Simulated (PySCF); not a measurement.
# CH5GeNSi: core binding energies at several levels of theory, part 2 of 2

PySCF 2.14.0. Atoms count from 0. Earlier steps stand in the parts before.

## 7. Core-electron binding energies: HF, X2C

The job: settings as JSON, then the geometry in Å.

```
{"job": {"kind": "xps", "xc": "HF"}, "charge": 0, "multiplicity": 1}
N      2.825201    -1.311817    -0.388678
C      2.012805    -0.498447    -0.234679
Ge     0.611114     0.802527     0.022986
Si    -1.447885    -0.397373     0.086353
H      0.939774     1.520315     1.339446
H      0.715579     1.778571    -1.156996
H     -1.628051    -1.117829    -1.206907
H     -2.562748     0.575234     0.287124
H     -1.407881    -1.368220     1.217692
```

Method: delta-SCF UKS HF, pcX-2 on the ionised atom, pcseg-1 elsewhere, spin-free X2C.

What it wrote:

```text
ground state, core basis on atom 0 (N), 129 functions
  cycle   1  E = -2476.96412896  |g| = 4.84e-01
  cycle   2  E = -2477.01334370  |g| = 4.25e-01
  cycle   3  E = -2477.05178164  |g| = 6.17e-02
  cycle   4  E = -2477.05380292  |g| = 1.58e-02
  cycle   5  E = -2477.05393355  |g| = 4.04e-03
  cycle   6  E = -2477.05394181  |g| = 1.36e-03
  cycle   7  E = -2477.05394242  |g| = 2.65e-04
  E(ground) = -2477.05394242 Eh
hole in N 1s of atom 0
  cycle   1  E = -2461.46857962  |g| = 1.82e+00
  cycle   2  E = -2461.73141129  |g| = 1.23e+00
  cycle   3  E = -2462.15374682  |g| = 2.19e-01
  cycle   4  E = -2462.17236357  |g| = 5.72e-02
  cycle   5  E = -2462.17461862  |g| = 2.70e-02
  cycle   6  E = -2462.17673763  |g| = 2.13e-02
  cycle   7  E = -2462.17939497  |g| = 1.50e-02
  cycle   8  E = -2462.18086834  |g| = 5.58e-03
  cycle   9  E = -2462.18088574  |g| = 1.61e-03
  cycle  10  E = -2462.18089074  |g| = 4.12e-04
  E(ion) = -2462.18089074 Eh   <S^2> = 0.9882   hole on atom = 1.000   binding energy = 404.716 eV
ground state, core basis on atom 1 (C), 129 functions
  cycle   1  E = -2477.04862405  |g| = 3.45e-02
  cycle   2  E = -2477.04873312  |g| = 2.01e-02
  cycle   3  E = -2477.04880996  |g| = 6.78e-03
  cycle   4  E = -2477.04881992  |g| = 2.91e-04
  E(ground) = -2477.04881992 Eh
hole in C 1s of atom 1
  cycle   1  E = -2465.78513851  |g| = 1.49e+00
  cycle   2  E = -2465.97571308  |g| = 1.00e+00
  cycle   3  E = -2466.28986029  |g| = 3.07e-01
  cycle   4  E = -2466.32623812  |g| = 5.79e-02
  cycle   5  E = -2466.32889401  |g| = 2.89e-02
  cycle   6  E = -2466.33129553  |g| = 2.79e-02
  cycle   7  E = -2466.33355391  |g| = 2.76e-02
  cycle   8  E = -2466.34100137  |g| = 2.38e-02
  cycle   9  E = -2466.33207202  |g| = 7.32e-02
  cycle  10  E = -2466.34328570  |g| = 2.10e-02
  cycle  11  E = -2466.34682223  |g| = 4.22e-03
  cycle  12  E = -2466.34683372  |g| = 2.51e-03
  cycle  13  E = -2466.34685159  |g| = 1.03e-03
  cycle  14  E = -2466.34685672  |g| = 1.34e-04
  E(ion) = -2466.34685672 Eh   <S^2> = 1.3415   hole on atom = 1.000   binding energy = 291.215 eV
ground state, core basis on atom 3 (Si), 140 functions
  cycle   1  E = -2477.10525761  |g| = 7.28e-02
  cycle   2  E = -2477.10544149  |g| = 9.61e-03
  cycle   3  E = -2477.10545183  |g| = 6.91e-03
  cycle   4  E = -2477.10546234  |g| = 1.33e-03
  cycle   5  E = -2477.10546289  |g| = 3.03e-04
  E(ground) = -2477.10546289 Eh
hole in Si 1s of atom 3
  cycle   1  E = -2408.13567582  |g| = 4.32e+00
  cycle   2  E = -2409.09452129  |g| = 1.01e+00
  cycle   3  E = -2409.19576584  |g| = 8.03e-02
  cycle   4  E = -2409.19736416  |g| = 2.18e-02
  cycle   5  E = -2409.19755589  |g| = 1.02e-02
  cycle   6  E = -2409.19762285  |g| = 3.43e-03
  cycle   7  E = -2409.19764451  |g| = 1.84e-03
  cycle   8  E = -2409.19765605  |g| = 7.82e-04
  cycle   9  E = -2409.19765824  |g| = 2.96e-04
  E(ion) = -2409.19765824 Eh   <S^2> = 0.7554   hole on atom = 1.000   binding energy = 1847.865 eV
hole in Si 2p of atom 3
  cycle   1  E = -2472.84670190  |g| = 1.20e+00
  cycle   2  E = -2473.14563053  |g| = 4.00e-01
  cycle   3  E = -2473.17454030  |g| = 3.06e-02
  cycle   4  E = -2473.17506667  |g| = 2.08e-02
  cycle   5  E = -2473.17530479  |g| = 7.92e-03
  cycle   6  E = -2473.17540500  |g| = 3.97e-03
  cycle   7  E = -2473.17545037  |g| = 1.77e-03
  cycle   8  E = -2473.17546161  |g| = 7.13e-04
  cycle   9  E = -2473.17546313  |g| = 4.23e-04
  E(ion) = -2473.17546313 Eh   <S^2> = 0.7649   hole on atom = 1.002   binding energy = 106.941 eV
  2p3/2 = 106.733 eV   2p1/2 = 107.327 eV
```

It took 28 s on 1 thread of Arm Neoverse N1, shared host; peak memory 0.56 GiB.

The holes in one table. −ε is the ground-state orbital energy:

| hole | stands for | environment | ΔSCF (eV; 2p as the shell's mean) | −ε (eV) | ⟨S²⟩ |
| --- | --- | --- | --- | --- | --- |
| N1s on N0 | N0 | nitrile nitrogen | 404.72 (doubtful) | 424.1 | 0.988 |
| C1s on C1 | C1 | nitrile carbon | 291.22 (doubtful) | 306.5 | 1.342 |
| Si1s on Si3 | Si3 | silicon bonded to Ge, 3 H | 1847.87 | 1876.8 | 0.755 |
| Si2p on Si3 | Si3 | silicon bonded to Ge, 3 H | 106.93 | 115.9 | 0.765 |

Doubtful: the ion did not converge, its hole moved, or its ⟨S²⟩ is well above 0.75.

With the spin-orbit splitting: Si3 2p3/2 106.73, 2p1/2 107.33 eV. The table gives each 2p level as the mean over the whole 2p shell (two parts 2p3/2, one part 2p1/2), which differs a little from the single hole in the log.

## 8. X-ray photoelectron lines: SCAN, X2C

Settings changed since step 7:

```diff
@@ -1,2 +1,2 @@
-{"job": {"kind": "xps", "xc": "HF"}, "charge": 0, "multiplicity": 1}
+{"job": {"kind": "xps", "basis": "pcX-1"}, "charge": 0, "multiplicity": 1}
 N      2.825201    -1.311817    -0.388678
```

Method: delta-SCF UKS SCAN, pcX-1 on the ionised atom, pcseg-1 elsewhere, spin-free X2C.

What it wrote:

```text
ground state, core basis on atom 0 (N), 108 functions
  cycle   1  E = -2479.77367172  |g| = 3.66e-01
  cycle   2  E = -2479.58624035  |g| = 9.40e-01
  cycle   3  E = -2479.80256711  |g| = 1.67e-01
  cycle   4  E = -2479.80904148  |g| = 2.91e-02
  cycle   5  E = -2479.80929738  |g| = 5.29e-03
  cycle   6  E = -2479.80930499  |g| = 2.26e-03
  cycle   7  E = -2479.80930563  |g| = 4.76e-04
  E(ground) = -2479.97334029 Eh
hole in N 1s of atom 0
  cycle   1  E = -2464.22427613  |g| = 1.84e+00
  cycle   2  E = -2460.05964106  |g| = 2.70e+00
  cycle   3  E = -2464.20684559  |g| = 9.40e-01
  cycle   4  E = -2464.69059241  |g| = 7.60e-01
  cycle   5  E = -2464.86982016  |g| = 3.61e-01
  cycle   6  E = -2464.92361835  |g| = 5.10e-02
  cycle   7  E = -2464.92575448  |g| = 1.70e-02
  cycle   8  E = -2464.92611089  |g| = 8.71e-03
  cycle   9  E = -2464.92622239  |g| = 5.00e-03
  cycle  10  E = -2464.92627075  |g| = 2.53e-03
  cycle  11  E = -2464.92627902  |g| = 6.15e-04
  cycle  12  E = -2464.92627891  |g| = 2.60e-04
  E(ion) = -2465.09070224 Eh   <S^2> = 0.8173   hole on atom = 1.000   binding energy = 404.977 eV
ground state, core basis on atom 1 (C), 108 functions
  cycle   1  E = -2479.80486709  |g| = 7.65e-02
  cycle   2  E = -2479.79369749  |g| = 2.33e-01
  cycle   3  E = -2479.80607247  |g| = 1.08e-02
  cycle   4  E = -2479.80609789  |g| = 4.21e-03
  cycle   5  E = -2479.80610394  |g| = 6.49e-04
  cycle   6  E = -2479.80610374  |g| = 1.63e-04
  E(ground) = -2479.97320389 Eh
hole in C 1s of atom 1
  cycle   1  E = -2468.53507616  |g| = 1.50e+00
  cycle   2  E = -2462.37440030  |g| = 2.65e+00
  cycle   3  E = -2464.09865670  |g| = 1.93e+00
  cycle   4  E = -2468.86536737  |g| = 6.95e-01
  cycle   5  E = -2468.97456466  |g| = 5.12e-01
  cycle   6  E = -2469.08548636  |g| = 6.08e-02
  cycle   7  E = -2469.08823015  |g| = 2.19e-02
  cycle   8  E = -2469.08870900  |g| = 1.08e-02
  cycle   9  E = -2469.08886047  |g| = 5.06e-03
  cycle  10  E = -2469.08890648  |g| = 3.35e-03
  cycle  11  E = -2469.08895676  |g| = 1.05e-03
  cycle  12  E = -2469.08896052  |g| = 2.87e-04
  E(ion) = -2469.25477865 Eh   <S^2> = 0.8240   hole on atom = 1.000   binding energy = 291.663 eV
ground state, core basis on atom 3 (Si), 120 functions
  cycle   1  E = -2479.90328209  |g| = 1.87e-01
  cycle   2  E = -2479.89922195  |g| = 1.44e-01
  cycle   3  E = -2479.89338695  |g| = 2.13e-01
  cycle   4  E = -2479.90392079  |g| = 1.49e-02
  cycle   5  E = -2479.90397868  |g| = 4.07e-03
  cycle   6  E = -2479.90398306  |g| = 3.05e-04
  E(ground) = -2480.02704905 Eh
hole in Si 1s of atom 3
  cycle   1  E = -2410.95231450  |g| = 4.35e+00
  cycle   2  E = -2411.13170888  |g| = 2.06e+00
  cycle   3  E = -2411.62610265  |g| = 7.98e-01
  cycle   4  E = -2411.78590804  |g| = 6.71e-01
  cycle   5  E = -2411.97424600  |g| = 2.88e-01
  cycle   6  E = -2412.01852214  |g| = 2.90e-02
  cycle   7  E = -2412.01903941  |g| = 1.00e-02
  cycle   8  E = -2412.01909012  |g| = 4.31e-03
  cycle   9  E = -2412.01910439  |g| = 7.57e-04
  cycle  10  E = -2412.01910550  |g| = 1.85e-04
  E(ion) = -2412.15046677 Eh   <S^2> = 0.7525   hole on atom = 1.000   binding energy = 1847.016 eV
hole in Si 2p of atom 3
  cycle   1  E = -2475.60699171  |g| = 1.23e+00
  cycle   2  E = -2475.49387555  |g| = 1.06e+00
  cycle   3  E = -2475.87003334  |g| = 3.48e-01
  cycle   4  E = -2475.89180639  |g| = 3.10e-01
  cycle   5  E = -2475.93464274  |g| = 7.14e-02
  cycle   6  E = -2475.93773560  |g| = 9.36e-03
  cycle   7  E = -2475.93778215  |g| = 3.94e-03
  cycle   8  E = -2475.93779420  |g| = 6.96e-04
  cycle   9  E = -2475.93779290  |g| = 1.77e-04
  E(ion) = -2476.07193727 Eh   <S^2> = 0.7528   hole on atom = 1.002   binding energy = 107.624 eV
  2p3/2 = 107.401 eV   2p1/2 = 108.021 eV
```

It took 23 s on 1 thread of Arm Neoverse N1, shared host.

Binding energies by hole, beside the orbital energy of the ground state; the difference holds orbital relaxation and, for a density functional, its self-interaction error:

| hole | stands for | environment | ΔSCF (eV; 2p as the shell's mean) | −ε (eV) | ⟨S²⟩ |
| --- | --- | --- | --- | --- | --- |
| N1s on N0 | N0 | nitrile nitrogen | 404.98 | 385.9 | 0.817 |
| C1s on C1 | C1 | nitrile carbon | 291.66 | 274.3 | 0.824 |
| Si1s on Si3 | Si3 | silicon bonded to Ge, 3 H | 1847.02 | 1794.1 | 0.753 |
| Si2p on Si3 | Si3 | silicon bonded to Ge, 3 H | 107.61 | 97.0 | 0.753 |

With the spin-orbit splitting: Si3 2p3/2 107.40, 2p1/2 108.02 eV. The table gives each 2p level as the mean over the whole 2p shell (two parts 2p3/2, one part 2p1/2), which differs a little from the single hole in the log.

## 9. Core-electron binding energies: SCAN, X2C

Settings changed since step 8:

```diff
@@ -1,2 +1,2 @@
-{"job": {"kind": "xps", "basis": "pcX-1"}, "charge": 0, "multiplicity": 1}
+{"job": {"kind": "xps", "basis": "def2-TZVP"}, "charge": 0, "multiplicity": 1}
 N      2.825201    -1.311817    -0.388678
```

Level: delta-SCF UKS SCAN, def2-TZVP on the ionised atom, pcseg-1 elsewhere, spin-free X2C.

What it wrote:

```text
ground state, core basis on atom 0 (N), 115 functions
  cycle   1  E = -2479.80033679  |g| = 3.86e-01
  cycle   2  E = -2479.59125937  |g| = 9.88e-01
  cycle   3  E = -2479.83135553  |g| = 1.82e-01
  cycle   4  E = -2479.83908855  |g| = 2.93e-02
  cycle   5  E = -2479.83935321  |g| = 5.51e-03
  cycle   6  E = -2479.83936730  |g| = 1.82e-03
  cycle   7  E = -2479.83937228  |g| = 4.52e-04
  E(ground) = -2480.00409029 Eh
hole in N 1s of atom 0
  cycle   1  E = -2464.24917968  |g| = 1.79e+00
  cycle   2  E = -2460.06641777  |g| = 2.53e+00
  cycle   3  E = -2464.11954128  |g| = 1.00e+00
  cycle   4  E = -2464.75696066  |g| = 6.59e-01
  cycle   5  E = -2464.86435631  |g| = 4.13e-01
  cycle   6  E = -2464.93338046  |g| = 6.12e-02
  cycle   7  E = -2464.93658834  |g| = 1.95e-02
  cycle   8  E = -2464.93703617  |g| = 9.03e-03
  cycle   9  E = -2464.93718506  |g| = 5.52e-03
  cycle  10  E = -2464.93724918  |g| = 2.83e-03
  cycle  11  E = -2464.93726304  |g| = 7.71e-04
  cycle  12  E = -2464.93726098  |g| = 3.76e-04
  E(ion) = -2465.10199470 Eh   <S^2> = 0.8170   hole on atom = 1.000   binding energy = 405.507 eV
ground state, core basis on atom 1 (C), 115 functions
  cycle   1  E = -2479.83135381  |g| = 2.65e-02
  cycle   2  E = -2479.83021179  |g| = 7.53e-02
  cycle   3  E = -2479.83148892  |g| = 7.19e-03
  cycle   4  E = -2479.83150849  |g| = 1.31e-03
  cycle   5  E = -2479.83150822  |g| = 2.01e-04
  E(ground) = -2479.99914822 Eh
hole in C 1s of atom 1
  cycle   1  E = -2468.55895211  |g| = 1.46e+00
  cycle   2  E = -2462.46496593  |g| = 2.48e+00
  cycle   3  E = -2461.21987343  |g| = 2.51e+00
  cycle   4  E = -2468.99269583  |g| = 3.33e-01
  cycle   5  E = -2469.08601705  |g| = 1.33e-01
  cycle   6  E = -2469.09370317  |g| = 8.05e-02
  cycle   7  E = -2469.09722727  |g| = 6.06e-02
  cycle   8  E = -2469.09863601  |g| = 1.90e-02
  cycle   9  E = -2469.09884060  |g| = 4.35e-03
  cycle  10  E = -2469.09889509  |g| = 2.86e-03
  cycle  11  E = -2469.09892655  |g| = 1.36e-03
  cycle  12  E = -2469.09893187  |g| = 4.12e-04
  E(ion) = -2469.26492040 Eh   <S^2> = 0.8166   hole on atom = 1.000   binding energy = 292.093 eV
ground state, core basis on atom 3 (Si), 117 functions
  cycle   1  E = -2479.84936138  |g| = 4.69e-02
  cycle   2  E = -2479.84837324  |g| = 7.37e-02
  cycle   3  E = -2479.84919000  |g| = 4.11e-02
  cycle   4  E = -2479.84956837  |g| = 1.71e-03
  cycle   5  E = -2479.84956987  |g| = 4.78e-04
  E(ground) = -2479.97350552 Eh
hole in Si 1s of atom 3
  cycle   1  E = -2410.87740316  |g| = 2.95e+00
  cycle   2  E = -2410.87808928  |g| = 1.71e+00
  cycle   3  E = -2411.41478368  |g| = 7.84e-01
  cycle   4  E = -2411.66943839  |g| = 5.63e-01
  cycle   5  E = -2411.78556913  |g| = 2.64e-01
  cycle   6  E = -2411.82355686  |g| = 1.64e-02
  cycle   7  E = -2411.82368835  |g| = 8.45e-03
  cycle   8  E = -2411.82373102  |g| = 2.40e-03
  cycle   9  E = -2411.82373755  |g| = 7.55e-04
  cycle  10  E = -2411.82373700  |g| = 2.41e-04
  E(ion) = -2411.95558150 Eh   <S^2> = 0.7525   hole on atom = 1.000   binding energy = 1850.862 eV
hole in Si 2p of atom 3
  cycle   1  E = -2475.55013596  |g| = 1.18e+00
  cycle   2  E = -2475.39099947  |g| = 1.01e+00
  cycle   3  E = -2475.78456038  |g| = 3.98e-01
  cycle   4  E = -2475.82851885  |g| = 3.15e-01
  cycle   5  E = -2475.87248254  |g| = 7.78e-02
  cycle   6  E = -2475.87599402  |g| = 1.18e-02
  cycle   7  E = -2475.87608091  |g| = 3.56e-03
  cycle   8  E = -2475.87608740  |g| = 7.92e-04
  cycle   9  E = -2475.87608749  |g| = 1.79e-04
  E(ion) = -2476.01208742 Eh   <S^2> = 0.7528   hole on atom = 1.003   binding energy = 107.796 eV
  2p3/2 = 107.579 eV   2p1/2 = 108.190 eV
```

Wall time 26 s (1 thread of Arm Neoverse N1, shared host).

Binding energies by hole, beside the orbital energy of the ground state; the difference holds orbital relaxation and, for a density functional, its self-interaction error:

| hole | stands for | environment | ΔSCF (eV; 2p as the shell's mean) | −ε (eV) | ⟨S²⟩ |
| --- | --- | --- | --- | --- | --- |
| N1s on N0 | N0 | nitrile nitrogen | 405.51 | 386.0 | 0.817 |
| C1s on C1 | C1 | nitrile carbon | 292.09 | 274.3 | 0.817 |
| Si1s on Si3 | Si3 | silicon bonded to Ge, 3 H | 1850.86 | 1795.0 | 0.752 |
| Si2p on Si3 | Si3 | silicon bonded to Ge, 3 H | 107.78 | 97.0 | 0.753 |

With the spin-orbit splitting: Si3 2p3/2 107.58, 2p1/2 108.19 eV. The table gives each 2p level as the mean over the whole 2p shell (two parts 2p3/2, one part 2p1/2), which differs a little from the single hole in the log.

## 10. Core-electron binding energies: SCAN, non-relativistic

Settings changed since step 9:

```diff
@@ -1,2 +1,2 @@
-{"job": {"kind": "xps", "basis": "def2-TZVP"}, "charge": 0, "multiplicity": 1}
+{"job": {"kind": "xps", "x2c": false}, "charge": 0, "multiplicity": 1}
 N      2.825201    -1.311817    -0.388678
```

Method: delta-SCF UKS SCAN, pcX-2 on the ionised atom, pcseg-1 elsewhere, non-relativistic.

What it wrote:

```text
ground state, core basis on atom 0 (N), 129 functions
  cycle   1  E = -2461.97574704  |g| = 4.20e-01
  cycle   2  E = -2461.75466028  |g| = 1.02e+00
  cycle   3  E = -2462.00874200  |g| = 2.22e-01
  cycle   4  E = -2462.01975901  |g| = 3.50e-02
  cycle   5  E = -2462.02010806  |g| = 8.43e-03
  cycle   6  E = -2462.02012912  |g| = 3.28e-03
  cycle   7  E = -2462.02013102  |g| = 6.98e-04
  cycle   8  E = -2462.02013283  |g| = 1.27e-04
  E(ground) = -2462.18269627 Eh
hole in N 1s of atom 0
  cycle   1  E = -2446.43543849  |g| = 1.84e+00
  cycle   2  E = -2442.19885129  |g| = 2.74e+00
  cycle   3  E = -2446.43897652  |g| = 9.34e-01
  cycle   4  E = -2446.90564080  |g| = 7.69e-01
  cycle   5  E = -2447.09080049  |g| = 3.58e-01
  cycle   6  E = -2447.14331176  |g| = 5.11e-02
  cycle   7  E = -2447.14540436  |g| = 1.81e-02
  cycle   8  E = -2447.14579140  |g| = 9.19e-03
  cycle   9  E = -2447.14590955  |g| = 5.25e-03
  cycle  10  E = -2447.14596463  |g| = 2.70e-03
  cycle  11  E = -2447.14597766  |g| = 7.30e-04
  cycle  12  E = -2447.14597664  |g| = 2.97e-04
  E(ion) = -2447.30862156 Eh   <S^2> = 0.8209   hole on atom = 1.000   binding energy = 404.744 eV
ground state, core basis on atom 1 (C), 129 functions
  cycle   1  E = -2462.01193390  |g| = 4.14e-02
  cycle   2  E = -2462.01148912  |g| = 4.81e-02
  cycle   3  E = -2462.01160036  |g| = 4.19e-02
  cycle   4  E = -2462.01200239  |g| = 3.99e-03
  cycle   5  E = -2462.01201095  |g| = 3.65e-04
  E(ground) = -2462.17758682 Eh
hole in C 1s of atom 1
  cycle   1  E = -2450.74204209  |g| = 1.50e+00
  cycle   2  E = -2444.58438283  |g| = 2.67e+00
  cycle   3  E = -2446.42817745  |g| = 1.90e+00
  cycle   4  E = -2451.04410151  |g| = 7.50e-01
  cycle   5  E = -2451.20353387  |g| = 4.66e-01
  cycle   6  E = -2451.29581635  |g| = 6.15e-02
  cycle   7  E = -2451.29858788  |g| = 2.22e-02
  cycle   8  E = -2451.29909327  |g| = 1.07e-02
  cycle   9  E = -2451.29922902  |g| = 5.35e-03
  cycle  10  E = -2451.29928170  |g| = 3.59e-03
  cycle  11  E = -2451.29933950  |g| = 1.08e-03
  cycle  12  E = -2451.29934080  |g| = 3.62e-04
  E(ion) = -2451.46369965 Eh   <S^2> = 0.8270   hole on atom = 1.000   binding energy = 291.540 eV
ground state, core basis on atom 3 (Si), 140 functions
  cycle   1  E = -2462.04090983  |g| = 2.61e-02
  cycle   2  E = -2462.04046910  |g| = 4.69e-02
  cycle   3  E = -2462.04090921  |g| = 1.75e-02
  cycle   4  E = -2462.04097681  |g| = 1.94e-03
  cycle   5  E = -2462.04097923  |g| = 2.45e-04
  E(ground) = -2462.16378902 Eh
hole in Si 1s of atom 3
  cycle   1  E = -2393.25762964  |g| = 4.32e+00
  cycle   2  E = -2393.33923286  |g| = 2.11e+00
  cycle   3  E = -2393.84640257  |g| = 8.71e-01
  cycle   4  E = -2394.06036116  |g| = 7.09e-01
  cycle   5  E = -2394.26256464  |g| = 3.24e-01
  cycle   6  E = -2394.31803408  |g| = 3.07e-02
  cycle   7  E = -2394.31853294  |g| = 1.25e-02
  cycle   8  E = -2394.31861518  |g| = 5.21e-03
  cycle   9  E = -2394.31863337  |g| = 9.28e-04
  cycle  10  E = -2394.31863513  |g| = 2.77e-04
  E(ion) = -2394.44821759 Eh   <S^2> = 0.7527   hole on atom = 1.000   binding energy = 1842.635 eV
hole in Si 2p of atom 3
  cycle   1  E = -2457.74649194  |g| = 1.23e+00
  cycle   2  E = -2457.60190940  |g| = 1.08e+00
  cycle   3  E = -2458.00247682  |g| = 3.67e-01
  cycle   4  E = -2458.02725747  |g| = 3.25e-01
  cycle   5  E = -2458.07368633  |g| = 8.01e-02
  cycle   6  E = -2458.07740569  |g| = 1.11e-02
  cycle   7  E = -2458.07746644  |g| = 5.16e-03
  cycle   8  E = -2458.07748636  |g| = 8.45e-04
  cycle   9  E = -2458.07748591  |g| = 2.15e-04
  E(ion) = -2458.21122763 Eh   <S^2> = 0.7529   hole on atom = 1.002   binding energy = 107.555 eV
  2p3/2 = 107.336 eV   2p1/2 = 107.951 eV
```

It took 27 s on 1 thread of Arm Neoverse N1, shared host.

Binding energies by hole, beside the orbital energy of the ground state; the difference holds orbital relaxation and, for a density functional, its self-interaction error:

| hole | stands for | environment | ΔSCF (eV; 2p as the shell's mean) | −ε (eV) | ⟨S²⟩ |
| --- | --- | --- | --- | --- | --- |
| N1s on N0 | N0 | nitrile nitrogen | 404.74 | 385.9 | 0.821 |
| C1s on C1 | C1 | nitrile carbon | 291.54 | 274.3 | 0.827 |
| Si1s on Si3 | Si3 | silicon bonded to Ge, 3 H | 1842.63 | 1789.9 | 0.753 |
| Si2p on Si3 | Si3 | silicon bonded to Ge, 3 H | 107.54 | 96.9 | 0.753 |

With the spin-orbit splitting: Si3 2p3/2 107.34, 2p1/2 107.95 eV. The table gives each 2p level as the mean over the whole 2p shell (two parts 2p3/2, one part 2p1/2), which differs a little from the single hole in the log.

## 11. Outcome

The summary covers parts 1 to 2.

| quantity | value |
| --- | --- |
| point group | Cs |
| rotational constants (main isotopes) | 5.76, 2.11, 1.61 GHz |
| N1s binding energies, SCAN/pcX-2 | N0 404.93 eV |
| C1s binding energies, SCAN/pcX-2 | C1 291.63 eV |
| Si1s binding energies, SCAN/pcX-2 | Si3 1846.99 eV |
| Si2p binding energies, SCAN/pcX-2 | Si3 107.51 eV |
| N1s binding energies, B3LYP/pcX-2 | N0 405.01 eV |
| C1s binding energies, B3LYP/pcX-2 | C1 291.76 eV |
| Si1s binding energies, B3LYP/pcX-2 | Si3 1845.62 eV |
| Si2p binding energies, B3LYP/pcX-2 | Si3 107.43 eV |
| N1s binding energies, PBE0/pcX-2 | N0 404.50 eV |
| C1s binding energies, PBE0/pcX-2 | C1 291.22 eV |
| Si1s binding energies, PBE0/pcX-2 | Si3 1844.78 eV |
| Si2p binding energies, PBE0/pcX-2 | Si3 107.11 eV |
| N1s binding energies, PBE/pcX-2 | N0 404.06 eV |
| C1s binding energies, PBE/pcX-2 | C1 290.72 eV |
| Si1s binding energies, PBE/pcX-2 | Si3 1843.64 eV |
| Si2p binding energies, PBE/pcX-2 | Si3 106.77 eV |
| Si1s binding energies, HF/pcX-2 | Si3 1847.87 eV |
| Si2p binding energies, HF/pcX-2 | Si3 106.93 eV |
| N1s binding energies, SCAN/pcX-1 | N0 404.98 eV |
| C1s binding energies, SCAN/pcX-1 | C1 291.66 eV |
| Si1s binding energies, SCAN/pcX-1 | Si3 1847.02 eV |
| Si2p binding energies, SCAN/pcX-1 | Si3 107.61 eV |
| N1s binding energies, SCAN/def2-TZVP | N0 405.51 eV |
| C1s binding energies, SCAN/def2-TZVP | C1 292.09 eV |
| Si1s binding energies, SCAN/def2-TZVP | Si3 1850.86 eV |
| Si2p binding energies, SCAN/def2-TZVP | Si3 107.78 eV |
| N1s binding energies, SCAN/pcX-2, non-relativistic | N0 404.74 eV |
| C1s binding energies, SCAN/pcX-2, non-relativistic | C1 291.54 eV |
| Si1s binding energies, SCAN/pcX-2, non-relativistic | Si3 1842.63 eV |
| Si2p binding energies, SCAN/pcX-2, non-relativistic | Si3 107.54 eV |

What this shows: Single values in the summary come from the first run of each kind that ended normally (SCAN/pcX-2), which need not be the best level. Relaxing lowered the energy by 0.158 eV in 6 steps; the close pair that moved most is Ge2–Si3, from 2.298 to 2.384 Å.
